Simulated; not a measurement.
# CaCuF3: from a guess to a relaxed structure, part 2 of 2

Aim: relax a trial structure of CaCuF3 and see where it ends.

DFT PBE, scalar-relativistic, plane waves, PAW.

## (4) Final relaxation

The end of the coarse run is made exact in the group found at a tolerance of 0.06 Å and reduced to its primitive cell. 

The input, input.yaml:

```yaml
crystal:
  lattice:
    - [4.1462473014, 0.0, 0.0]
    - [0.0, 4.1462473014, 0.0]
    - [0.0, 0.0, 4.1462473014]
  atoms:
    - { symbol: Ca, position: [0.5, 0.5, 0.5] }
    - { symbol: Cu, position: [0.0, 0.0, 0.0] }
    - { symbol: F, position: [0.5, 0.0, 0.0] }
    - { symbol: F, position: [0.0, 0.5, 0.0] }
    - { symbol: F, position: [0.0, 0.0, 0.5] }
basis:
  ecutwfc: 420
kpoints:
  mp_grid: { grid: [10, 10, 10] }
hamiltonian:
  xc: pbe
scf:
  occupations: { method: gaussian, width: 0.1 }
output:
  forces: true
  stress: true
  eigenvalues: true
relax:
  adjacent_minimum: "off"
  f_tol: 0.01
  max_steps: 80
  cell: { stress_tol: 0.05 }
```

Launch:

```bash
$ dft run input.yaml --threads 1 --pin off --max-ram 2048MiB --backend cpu --events-out ev --progress --plain --runs-dir out
```

Log, cut to the lines that bear on the results:

```text
Warning: RAYON_NUM_THREADS=1 ignored (pool sized by the plan → 1); use --threads N
[...]
Pseudopotentials: kind: paw
Pseudopotential: Ca, paw, valence charge 10, recommended cutoff 420 eV (normal), Ca.paw
Pseudopotential: Cu, paw, valence charge 19, recommended cutoff 420 eV (normal), Cu.paw
Pseudopotential: F, paw, valence charge 7, recommended cutoff 420 eV (normal), F.paw
Functional definition: PBE
[...]
Crystal: 5 atoms, lattice volume = 71.280 Å³
Basis set: ecut = 420 eV, 1365 PW (Γ), exchange–correlation on 60×60×60 points (8 copies of the dense FFT grid, shifted against one another)
Bands: 30, of which v1, the nominal top of the filled ones, is band 25 counted from 1 (24 counted from 0)
Symmetry: 48 space group operations
Space group: Pm-3m (ITA 221), of the structure as read, at distance tolerance 4.1e-5 Å
k-points: 56 of 1000
[...]
        0.000000       0.027354       0.000000
       -0.000000       0.000000       0.027354
  P = ⅓ Tr σ = 0.0274 GPa (0.274 kbar)
--- Band table (eV; the first three rows and the last of 56) ---
[...]
--- Relaxed structure (2 steps of the walk, 2 accepted, 1 SCFs on fresh bases) ---
  F+E_penalty+E_count = -10869.79314538 eV   max|allowed force component| = 3.479e-29 eV/Å   (the final SCF, on the basis selected at the relaxed cell)
  cell:  # Å, volume = 71.3213 Å³
    - [4.147055277838967, -7.89540372302303e-36, 4.012354050806741e-36]
    - [-7.89540372302303e-36, 4.147055277838968, 0.0]
    - [2.0061770254033706e-36, 0.0, 4.147055277838967]
  atoms:
    - { symbol: Ca, position: [0.5, 0.49999999999999994, 0.5] }
    - { symbol: Cu, position: [4.725133618317847e-38, 3.024085515723422e-39, 1.1340320683962834e-39] }
    - { symbol: F, position: [0.5, -8.316235168239616e-39, -7.560213789308134e-40] }
    - { symbol: F, position: [2.2680641367925571e-38, 0.49999999999999994, -7.560213789308553e-40] }
    - { symbol: F, position: [2.2680641367925655e-38, -8.316235168239411e-39, 0.5] }
```

It took 22 s on 1 thread of Intel Xeon Platinum 8375C at 2.90GHz (Ice Lake), shared host; peak memory 0.47 GiB.

Relaxation path:

```csv
step,E - E(step 1) (eV/cell),largest force component (eV/Å),pressure (GPa),volume (Å³)
1,0.0000,0.0000,0.07,71.28
2,0.0001,0.0000,0.02,71.32
3,-0.0001,0.0000,0.03,71.32
```

Step 1 is the start. Step 3 repeats the geometry before it on a plane-wave basis chosen anew for that cell, so its energy need not be comparable with the rows above.

|  | before | after | change |
| --- | --- | --- | --- |
| a (Å) | 4.146 | 4.147 | 0.0 % |
| b (Å) | 4.146 | 4.147 | 0.0 % |
| c (Å) | 4.146 | 4.147 | 0.0 % |
| volume (Å³/atom) | 14.26 | 14.26 | +0.1 % |
| shortest distance (Å) | 2.073 | 2.074 | 0.0 % |
| space group (0.01 Å) | Pm-3m | Pm-3m | same |

The run keeps the 48 symmetry operations of the start, so it could not have lowered the symmetry.

## (5) Summary of results

The summary covers parts 1 to 2. Changes of volume or cell count from the first structure of part 1.

| quantity | value |
| --- | --- |
| symmetry at the end (tolerance 0.05 Å) | space group Pm-3m (No. 221) |
| conventional cell | a = 4.147 Å, b = 4.147 Å, c = 4.147 Å, α = 90.00°, β = 90.00°, γ = 90.00° |
| volume | 14.26 Å³/atom |
| energy over the elements (uncorrected; H, N, O, F and Cl as molecules) | -2.19 eV/atom |
| gap on the mesh | none (metal) |

In words: The space group Pm-3m (No. 221) is kept, and the volume per atom grows by 21.6 % from the first guess. It lies below the elements, which doesn't yet make it stable: competing phases were not computed in this session. No finished test with a distortion of lower symmetry is shown, so the end may be a saddle point. Some metallic runs here have no spin polarisation while others do, so their energies compare only roughly. Other magnetic orders were not searched.
